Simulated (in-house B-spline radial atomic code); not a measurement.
**Excitations of Fm⁷⁰⁺ as exact exchange is dialled in**

Aim: follow the lowest excitations, the threshold and the polarisability of Fm⁷⁰⁺ as the share of exact exchange in a PBE hybrid goes from none to all.

Program: in-house B-spline radial atomic code version 1. Level of theory: linear response of a closed shell, each method with its own adiabatic kernel; spin-free one-electron X2C, finite nucleus; B-spline basis; no spin-orbit coupling, no double excitations; only terms of natural parity, (−1)^L, with L up to 3 are computed. These are calculated values, not measurements, unless marked.

### Step 1. The system

```
element       : fermium (Z = 100)
charge        : +70
configuration : [Ar] 3d10 4s2
runs          : 0 % exact exchange; 10 % exact exchange; 20 % exact exchange; 30 % exact exchange; 40 % exact exchange; 50 % exact exchange; 60 % exact exchange; 70 % exact exchange; 80 % exact exchange; 90 % exact exchange; 100 % exact exchange
```

Outer shells as boxes (Hund's rule):

Fm⁷⁰⁺
```
[Ar] core
3d [↑↓][↑↓][↑↓][↑↓][↑↓]
4s [↑↓]
```

Rows of excitations, here in order of energy, give L, multiplicity, 0 for full response or 1 for Tamm-Dancoff, hole, particle, weight of that channel, energy (hartree) and multipole strength; threshold is minus the highest occupied level of the method. polarisability lists the dipole (1), quadrupole (2) and octupole (3) values; f_sum adds the dipole strengths of the shells that respond, at most the outer three principal shells; real and imaginary give α at real and imaginary frequencies.

### Step 2. 0 % exact exchange

Settings of the run:

```ini
Z = 100
electrons = 30.0
configuration = [Ar] 3d10 4s2
hamiltonian = x2c
method = pbeh
box_radius = 2.0
exact_exchange_fraction = 0.0
rms_radius = 5.885171946257791
intervals = 61
```

Started as:

```console
python run_td.py task.json out
```

The settings of every run stand in task.json; they run in order.

Main fields of the result record, rounded:

```text
{
  "status": "converged",
  "c6 [hartree bohr^6]": 0.0003595834,
  "f_sum": 27.1668,
  "imaginary [hartree, bohr^3]": {
    "u": [0.0, 17.9, 41.9, 71.8, 120.0, 179.0, 269.0, 419.0, 598.0, 897.0, 1500.0, 2990.0],
    "alpha": [0.00427359, 0.00265765, 0.00120754, 0.000708309, 0.000445127, 0.000299363, 0.000183563, 9.70244e-05, 5.46595e-05, 2.71687e-05, 1.06939e-05, 2.8938e-06]
  },
  "real [hartree, bohr^3]": {"omega": [2.08, 5.2, 8.33, 11.4, 14.6, 16.7, 18.7], "alpha": [0.00431187, 0.00452621, 0.00499715, 0.00589889, 0.00794541, 0.0111202, 0.0201193]},
  "excitations": [
    [1, 3, 0, "4s", "4p", 1.0, 19.3967, 0.0],
    [1, 3, 1, "4s", "4p", 1.0, 19.4006, 0.0],
    [1, 1, 0, "4s", "4p", 0.999, 20.8168, 1.6419],
    [1, 1, 1, "4s", "4p", 1.0, 20.8698, 1.7662],
    [2, 3, 0, "4s", "4d", 1.0, 35.8483, 0.0],
    [2, 3, 1, "4s", "4d", 1.0, 35.8509, 0.0],
    [2, 1, 0, "4s", "4d", 1.0, 36.506, 0.15574],
    [2, 1, 1, "4s", "4d", 1.0, 36.5098, 0.15745],
    [3, 3, 0, "4s", "4f", 1.0, 47.5375, 0.0],
    [3, 3, 1, "4s", "4f", 1.0, 47.5398, 0.0],
    [3, 1, 0, "4s", "4f", 1.0, 47.8721, 0.010138],
    [3, 1, 1, "4s", "4f", 1.0, 47.8724, 0.010132],
    [0, 3, 0, "4s", "5s", 1.0, 84.7288, 0.0],
    [0, 3, 1, "4s", "5s", 1.0, 84.729, 0.0],
    [0, 1, 0, "4s", "5s", 1.0, 85.1186, 0.0],
    [0, 1, 1, "4s", "5s", 1.0, 85.1249, 0.0],
    [1, 3, 0, "4s", "5p", 1.0, 94.1723, 0.0],
    [1, 3, 1, "4s", "5p", 1.0, 94.1725, 0.0],
    [1, 1, 0, "4s", "5p", 1.0, 94.336, 0.24724],
    [1, 1, 1, "4s", "5p", 1.0, 94.3391, 0.23579],
    [2, 3, 0, "4s", "5d", 1.0, 102.17, 0.0],
    [2, 3, 1, "4s", "5d", 1.0, 102.17, 0.0],
    [2, 1, 0, "4s", "5d", 1.0, 102.253, 0.085837],
    [2, 1, 1, "4s", "5d", 1.0, 102.253, 0.085456],
    [3, 3, 0, "4s", "5f", 1.0, 107.563, 0.0],
    [3, 3, 1, "4s", "5f", 1.0, 107.563, 0.0],
    [3, 1, 0, "4s", "5f", 1.0, 107.613, 0.028503],
    [3, 1, 1, "4s", "5f", 1.0, 107.613, 0.02848],
    [0, 3, 0, "4s", "6s", 1.0, 127.277, 0.0],
    [0, 3, 1, "4s", "6s", 1.0, 127.277, 0.0],
    "... 66 more rows left out ..."
  ],
  "polarisability [au]": {"1": 0.004273592, "2": 0.0001379459, "3": 7.477974e-06},
  "threshold [hartree]": 211.0745,
  "highest [hartree]": ["4s", -211.0745],
  "lowest_empty [hartree]": -191.3127,
  "responding_from_n": 2,
  "orbital_gaps [hartree]": {"4s-5s": 84.84093, "4s-4p": 19.76186, "4s-4d": 36.23073, "4s-4f": 47.90505}
}
```

Wall time 0.4 s (1 thread of Intel Xeon 6975P-C (Granite Rapids), shared host); peak memory 0.14 GiB.

The first dipole-allowed state is 4s→4p ¹P, 566.45 eV (f = 1.64). Without spin-orbit coupling the levels of so heavy an atom are a model. α = 0.004274 bohr³.

The same in eV, as far as full and Tamm-Dancoff orders agree and the box is not felt:

| state | weight | full (eV) | Tamm-Dancoff (eV) | f |
| --- | --- | --- | --- | --- |
| 4s→4p ³P | 1.00 | 527.81 | 527.92 | - |
| 4s→4p ¹P | 1.00 | 566.45 | 567.90 | 1.64 |
| 4s→4d ³D | 1.00 | 975.48 | 975.55 | - |
| 4s→4d ¹D | 1.00 | 993.38 | 993.48 | - |
| 4s→4f ³F | 1.00 | 1293.6 | 1293.6 | - |
| 4s→4f ¹F | 1.00 | 1302.7 | 1302.7 | - |
| 4s→5s ³S | 1.00 | 2305.6 | 2305.6 | - |
| 4s→5s ¹S | 1.00 | 2316.2 | 2316.4 | - |
| 4s→5p ³P | 1.00 | 2562.6 | 2562.6 | - |
| 4s→5p ¹P | 1.00 | 2567.0 | 2567.1 | 0.247 |
| 4s→5d ³D | 1.00 | 2780.2 | 2780.2 | - |
| 4s→5d ¹D | 1.00 | 2782.4 | 2782.4 | - |
| 4s→5f ³F | 1.00 | 2926.9 | 2926.9 | - |
| 4s→5f ¹F | 1.00 | 2928.3 | 2928.3 | - |

### Step 3. 10 % exact exchange

The settings differ from step 2 so:

```diff
@@ -6,3 +6,3 @@
 box_radius = 2.0
-exact_exchange_fraction = 0.0
+exact_exchange_fraction = 0.1
 rms_radius = 5.885171946257791
```

From the record:

```text
{
  "status": "converged",
  "c6 [hartree bohr^6]": 0.0003610302,
  "f_sum": 27.1668,
  "excitations": [
    [1, 3, 0, "4s", "4p", 1.0, 19.3594, 0.0],
    [1, 3, 1, "4s", "4p", 1.0, 19.364, 0.0],
    [1, 1, 0, "4s", "4p", 0.999, 20.7821, 1.6426],
    [1, 1, 1, "4s", "4p", 1.0, 20.8333, 1.7638],
    [2, 3, 0, "4s", "4d", 1.0, 35.8592, 0.0],
    [2, 3, 1, "4s", "4d", 1.0, 35.8618, 0.0],
    [2, 1, 0, "4s", "4d", 1.0, 36.5167, 0.15587],
    [2, 1, 1, "4s", "4d", 1.0, 36.5206, 0.1576],
    [3, 3, 0, "4s", "4f", 1.0, 47.545, 0.0],
    [3, 3, 1, "4s", "4f", 1.0, 47.5473, 0.0],
    [3, 1, 0, "4s", "4f", 1.0, 47.8796, 0.01014],
    [3, 1, 1, "4s", "4f", 1.0, 47.8798, 0.010138],
    "... 84 more rows left out ..."
  ],
  "polarisability [au]": {"1": 0.004287452, "2": 0.0001379567, "3": 7.478581e-06},
  "threshold [hartree]": 211.1889,
  "highest [hartree]": ["4s", -211.1889],
  "lowest_empty [hartree]": -191.1517,
  "orbital_gaps [hartree]": {"4s-5s": 85.07274, "4s-4p": 20.03721, "4s-4d": 36.55327, "4s-4f": 48.24126}
}
```

It took 0.6 s on 1 thread of Intel Xeon 6975P-C (Granite Rapids), shared host; peak memory 0.14 GiB.

Lowest ¹P state: 4s→4p ¹P at 565.51 eV, oscillator strength 1.64. Without spin-orbit coupling the levels of so heavy an atom are a model. α = 0.004287 bohr³.

### Step 4. 20 % exact exchange

The settings differ from step 3 so:

```diff
@@ -6,3 +6,3 @@
 box_radius = 2.0
-exact_exchange_fraction = 0.1
+exact_exchange_fraction = 0.2
 rms_radius = 5.885171946257791
```

From the record:

```text
{
  "status": "converged",
  "c6 [hartree bohr^6]": 0.0003624894,
  "f_sum": 27.1669,
  "excitations": [
    [1, 3, 0, "4s", "4p", 1.0, 19.322, 0.0],
    [1, 3, 1, "4s", "4p", 1.0, 19.3275, 0.0],
    [1, 1, 0, "4s", "4p", 0.999, 20.7474, 1.6432],
    [1, 1, 1, "4s", "4p", 1.0, 20.7967, 1.7614],
    [2, 3, 0, "4s", "4d", 1.0, 35.8702, 0.0],
    [2, 3, 1, "4s", "4d", 1.0, 35.8726, 0.0],
    [2, 1, 0, "4s", "4d", 1.0, 36.5275, 0.15599],
    [2, 1, 1, "4s", "4d", 1.0, 36.5315, 0.15776],
    "... 88 more rows left out ..."
  ],
  "polarisability [au]": {"1": 0.00430141, "2": 0.0001379674, "3": 7.479194e-06},
  "threshold [hartree]": 211.3031,
  "highest [hartree]": ["4s", -211.3031],
  "lowest_empty [hartree]": -190.9908,
  "orbital_gaps [hartree]": {"4s-5s": 85.30431, "4s-4p": 20.31233, "4s-4d": 36.87555, "4s-4f": 48.57729}
}
```

Run time: 0.6 s. Hardware: 1 thread of Intel Xeon 6975P-C (Granite Rapids), shared host; peak memory 0.14 GiB.

The first dipole-allowed state is 4s→4p ¹P, 564.57 eV (f = 1.64). Without spin-orbit coupling the levels of so heavy an atom are a model. α = 0.004301 bohr³.

### Step 5. 30 % exact exchange

The settings differ from step 4 so:

```diff
@@ -6,3 +6,3 @@
 box_radius = 2.0
-exact_exchange_fraction = 0.2
+exact_exchange_fraction = 0.3
 rms_radius = 5.885171946257791
```

From the record:

```text
{
  "status": "converged",
  "c6 [hartree bohr^6]": 0.0003639611,
  "f_sum": 27.1669,
  "excitations": [
    [1, 3, 0, "4s", "4p", 1.0, 19.2845, 0.0],
    [1, 3, 1, "4s", "4p", 1.0, 19.291, 0.0],
    [1, 1, 0, "4s", "4p", 0.999, 20.7126, 1.6439],
    [1, 1, 1, "4s", "4p", 1.0, 20.7602, 1.7589],
    [2, 3, 0, "4s", "4d", 1.0, 35.8811, 0.0],
    [2, 3, 1, "4s", "4d", 1.0, 35.8835, 0.0],
    [2, 1, 0, "4s", "4d", 1.0, 36.5383, 0.15612],
    [2, 1, 1, "4s", "4d", 1.0, 36.5424, 0.15792],
    [3, 3, 0, "4s", "4f", 1.0, 47.5602, 0.0],
    [3, 3, 1, "4s", "4f", 1.0, 47.5623, 0.0],
    [3, 1, 0, "4s", "4f", 1.0, 47.8943, 0.010144],
    [3, 1, 1, "4s", "4f", 1.0, 47.8947, 0.010149],
    "... 84 more rows left out ..."
  ],
  "polarisability [au]": {"1": 0.004315466, "2": 0.0001379781, "3": 7.479811e-06},
  "threshold [hartree]": 211.4173,
  "highest [hartree]": ["4s", -211.4173],
  "lowest_empty [hartree]": -190.8301,
  "orbital_gaps [hartree]": {"4s-5s": 85.53565, "4s-4p": 20.58722, "4s-4d": 37.19757, "4s-4f": 48.91314}
}
```

Wall time 0.6 s (1 thread of Intel Xeon 6975P-C (Granite Rapids), shared host); peak memory 0.14 GiB.

Lowest ¹P state: 4s→4p ¹P at 563.62 eV, oscillator strength 1.64. Without spin-orbit coupling the levels of so heavy an atom are a model. α = 0.004315 bohr³.

### Step 6. 40 % exact exchange

The settings differ from step 5 so:

```diff
@@ -6,3 +6,3 @@
 box_radius = 2.0
-exact_exchange_fraction = 0.3
+exact_exchange_fraction = 0.4
 rms_radius = 5.885171946257791
```

From the record:

```text
{
  "status": "converged",
  "c6 [hartree bohr^6]": 0.0003654454,
  "f_sum": 27.1669,
  "excitations": [
    [1, 3, 0, "4s", "4p", 1.0, 19.2469, 0.0],
    [1, 3, 1, "4s", "4p", 1.0, 19.2544, 0.0],
    [1, 1, 0, "4s", "4p", 0.999, 20.6777, 1.6445],
    [1, 1, 1, "4s", "4p", 1.0, 20.7237, 1.7565],
    [2, 3, 0, "4s", "4d", 1.0, 35.8921, 0.0],
    [2, 3, 1, "4s", "4d", 1.0, 35.8945, 0.0],
    [2, 1, 0, "4s", "4d", 1.0, 36.5491, 0.15625],
    [2, 1, 1, "4s", "4d", 1.0, 36.5533, 0.15807],
    "... 88 more rows left out ..."
  ],
  "polarisability [au]": {"1": 0.004329622, "2": 0.0001379887, "3": 7.480433e-06},
  "threshold [hartree]": 211.5315,
  "highest [hartree]": ["4s", -211.5315],
  "lowest_empty [hartree]": -190.6696,
  "orbital_gaps [hartree]": {"4s-5s": 85.76675, "4s-4p": 20.86189, "4s-4d": 37.51934, "4s-4f": 49.2488}
}
```

It took 0.6 s on 1 thread of Intel Xeon 6975P-C (Granite Rapids), shared host; peak memory 0.14 GiB.

The first dipole-allowed state is 4s→4p ¹P, 562.67 eV (f = 1.64). Without spin-orbit coupling the levels of so heavy an atom are a model. α = 0.004330 bohr³.

(Continued in part 2 of 2.)
